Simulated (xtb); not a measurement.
# C2H6FNSi (SMILES C/C=N/[SiH2]F): GFN2-xTB

What is the energy change on altering one bond length of C2H6FNSi at GFN2-xTB? 

The results are computed with xtb 6.7.1.

17 further runs of the same task are left out: 17 set aside as unsound or not needed.

## Step 1: Starting point

The species is C2H6FNSi (11 atoms), meant as a singlet with charge 0. As SMILES, `C/C=N/[SiH2]F`. The shape is that of a GFN2-xTB optimisation. This is one conformer, not always the lowest.

Bond lengths: C1–C2 1.487 Å, C2–N3 1.252 Å, N3–Si4 1.708 Å, Si4–F5 1.621 Å, C1–H6 1.089 Å, C1–H7 1.086 Å, C1–H8 1.089 Å, C2–H9 1.099 Å, Si4–H10 1.450 Å, Si4–H11 1.450 Å. Some angles: C1–C2–N3 122.1°, C2–N3–Si4 135.8°, N3–Si4–F5 114.9°, C1–C2–H9 114.9°, N3–C2–H9 123.0°, C2–C1–H6 109.6°, C2–C1–H7 110.5°, C2–C1–H8 109.5°, N3–Si4–H10 107.2°, N3–Si4–H11 106.9°.

## Step 2: Energy and forces at GFN2-xTB

Input file start.xyz:

```xyz
11

C     -0.48542000    -1.13028000     1.58916000
C     -0.46909000    -0.09981000     0.51669000
N      0.43800000    -0.05110000    -0.34528000
Si     0.80564000     0.94618000    -1.68228000
F     -0.27852000     2.11325000    -1.98145000
H     -1.41184000    -1.70037000     1.53396000
H      0.36523000    -1.79781000     1.48888000
H     -0.45818000    -0.64169000     2.56234000
H     -1.30928000     0.60831000     0.54225000
H      2.03125000     1.65266000    -1.36496000
H      0.77221000     0.10067000    -2.85930000
```

Run with:

```console
xtb start.xyz --json --grad | tee start.out
```

What it wrote, cut to the lines that bear on the results:

```text
* xtb version 6.7.1
[...]
          :  # basis functions                  32          :
[...]
          :  # electrons                        30          :
[...]
          :  Hamiltonian                  GFN2-xTB          :
[...]
          :  net charge                          0          :
          :  unpaired electrons                  0          :
[...]
   *** convergence criteria satisfied after 12 iterations ***
[...]
         ::                     SUMMARY                     ::
         :::::::::::::::::::::::::::::::::::::::::::::::::::::
         :: total energy             -16.788796200368 Eh    ::
         :: gradient norm              0.000389393212 Eh/a0 ::
         :: HOMO-LUMO gap              3.010608845181 eV    ::
         ::.................................................::
         :: SCC energy               -16.970649805537 Eh    ::
         :: -> isotropic ES            0.037532595281 Eh    ::
         :: -> anisotropic ES          0.002597144022 Eh    ::
         :: -> anisotropic XC          0.010392317134 Eh    ::
         :: -> dispersion             -0.005656403169 Eh    ::
         :: repulsion energy           0.181853605168 Eh    ::
         :: add. restraining           0.000000000000 Eh    ::
         :: total charge               0.000000000000 e     ::
         :::::::::::::::::::::::::::::::::::::::::::::::::::::
[...]
        15        2.0000           -0.3718742             -10.1192 (HOMO)
        16                         -0.2612364              -7.1086 (LUMO)
[...]
     #   Z          covCN         q      C6AA      α(0)
     1   6 C        3.758    -0.122    22.880     6.820
     2   6 C        2.859     0.108    25.616     8.296
     3   7 N        1.737    -0.307    28.738     7.933
     4  14 Si       3.417     0.549   104.086    20.009
     5   9 F        0.705    -0.293    12.254     4.133
     6   1 H        0.925     0.066     2.131     2.283
     7   1 H        0.925     0.068     2.107     2.270
     8   1 H        0.925     0.067     2.124     2.279
     9   1 H        0.923     0.013     2.837     2.634
    10   1 H        0.922    -0.075     4.749     3.408
    11   1 H        0.922    -0.074     4.747     3.407
[...]
     #   Z sym  total        # sym  WBO       # sym  WBO       # sym  WBO
 ---------------------------------------------------------------------------
     1   6 C    3.995 --     2 C    1.042     7 H    0.983     6 H    0.958
                             8 H    0.957
     2   6 C    3.958 --     3 N    1.909     1 C    1.042     9 H    0.945
     3   7 N    3.222 --     2 C    1.909     4 Si   1.106
     4  14 Si   3.979 --     3 N    1.106     5 F    1.051    11 H    0.881
                            10 H    0.881
     5   9 F    1.158 --     4 Si   1.051
     6   1 H    0.995 --     1 C    0.958
     7   1 H    0.995 --     1 C    0.983
     8   1 H    0.995 --     1 C    0.957
     9   1 H    1.000 --     2 C    0.945
    10   1 H    0.994 --     4 Si   0.881
    11   1 H    0.994 --     4 Si   0.881
[...]
molecular dipole:
                 x           y           z       tot (Debye)
 q only:        0.138      -0.675       0.605
   full:       -0.107      -0.544       0.696       2.261
molecular quadrupole (traceless):
[...]
          | TOTAL ENERGY              -16.788796200368 Eh   |
          | GRADIENT NORM               0.000389393212 Eh/α |
          | HOMO-LUMO GAP               3.010608845181 eV   |
           -------------------------------------------------
[...]
```

Standard error:

```text
normal termination of xtb
```

It took 0.03 s on 1 thread of Intel Xeon Platinum 8375C at 2.90GHz (Ice Lake), shared host.

## Step 3: The distorted shape at the same level

Input file coord:

```
$coord angs
    -0.9389630    -1.1546350     2.0201430  C
    -0.9226330    -0.1241650     0.9476730  C
     0.4380000    -0.0511000    -0.3452800  N
     0.8056400     0.9461800    -1.6822800  Si
    -0.2785200     2.1132500    -1.9814500  F
    -1.8653830    -1.7247250     1.9649430  H
    -0.0883130    -1.8221650     1.9198630  H
    -0.9117230    -0.6660450     2.9933230  H
    -1.7628230     0.5839550     0.9732330  H
     2.0312500     1.6526600    -1.3649600  H
     0.7722100     0.1006700    -2.8593000  H
$end
```

Run with:

```console
xtb coord --uhf 0 --grad --gfn 2 | tee coord.out
```

What it wrote, cut to the lines that bear on the results:

```text
* xtb version 6.7.1
[...]
          :  # basis functions                  32          :
[...]
          :  # electrons                        30          :
[...]
          :  Hamiltonian                  GFN2-xTB          :
[...]
          :  net charge                          0          :
          :  unpaired electrons                  0          :
[...]
   *** convergence criteria satisfied after 15 iterations ***
[...]
         ::                     SUMMARY                     ::
         :::::::::::::::::::::::::::::::::::::::::::::::::::::
         :: total energy             -16.614697995730 Eh    ::
         :: gradient norm              0.178657368895 Eh/a0 ::
         :: HOMO-LUMO gap              0.842939003879 eV    ::
         ::.................................................::
         :: SCC energy               -16.748926142975 Eh    ::
         :: -> isotropic ES            0.042077762189 Eh    ::
         :: -> anisotropic ES          0.002537608107 Eh    ::
         :: -> anisotropic XC          0.012449833614 Eh    ::
         :: -> dispersion             -0.005072266433 Eh    ::
         :: repulsion energy           0.134228147245 Eh    ::
         :: add. restraining           0.000000000000 Eh    ::
         :: total charge               0.000000000000 e     ::
         :::::::::::::::::::::::::::::::::::::::::::::::::::::
[...]
        15        2.0000           -0.3687795             -10.0350 (HOMO)
        16        0.0000           -0.3378020              -9.1921 (LUMO)
[...]
molecular dipole:
                 x           y           z       tot (Debye)
 q only:       -0.357      -0.982       1.363
   full:       -0.477      -0.703       1.190       3.716
molecular quadrupole (traceless):
[...]
          | TOTAL ENERGY              -16.614697995730 Eh   |
          | GRADIENT NORM               0.178657368895 Eh/α |
          | HOMO-LUMO GAP               0.842939003879 eV   |
           -------------------------------------------------
[...]
```

Standard error:

```text
normal termination of xtb
```

Run time: 0.035 s. Hardware: 1 thread of Intel Xeon Platinum 8375C at 2.90GHz (Ice Lake), shared host.

## Step 4: Results

Level: GFN2-xTB.

```
                                                         quantity          value
                                        first shape: total energy   -16.78880 Eh
                                       first shape: dipole moment         2.26 D
                                         first shape: HOMO energy      -10.12 eV
                                         first shape: LUMO energy       -7.11 eV
                                       first shape: HOMO–LUMO gap        3.01 eV
                                   first shape: dispersion energy  -14.85 kJ/mol
                            first shape: largest force on an atom     0.013 eV/Å
                      first shape: mean polarisability (D4 model)     63.5 bohr³
                                    distorted shape: total energy   -16.61470 Eh
                                   distorted shape: dipole moment         3.72 D
                                     distorted shape: HOMO energy      -10.04 eV
                                     distorted shape: LUMO energy       -9.19 eV
                                   distorted shape: HOMO–LUMO gap        0.84 eV
                               distorted shape: dispersion energy  -13.32 kJ/mol
                        distorted shape: largest force on an atom     6.936 eV/Å
                  distorted shape: mean polarisability (D4 model)     63.4 bohr³
energy change with the C2–N3 bond stretched from 1.252 to 1.878 Å       4.737 eV
```

With the C2–N3 bond stretched from 1.252 to 1.878 Å the energy rises by 4.74 eV (457 kJ/mol). Mulliken charges (distorted shape) run from -0.32 on N3 to +0.52 on Si4.
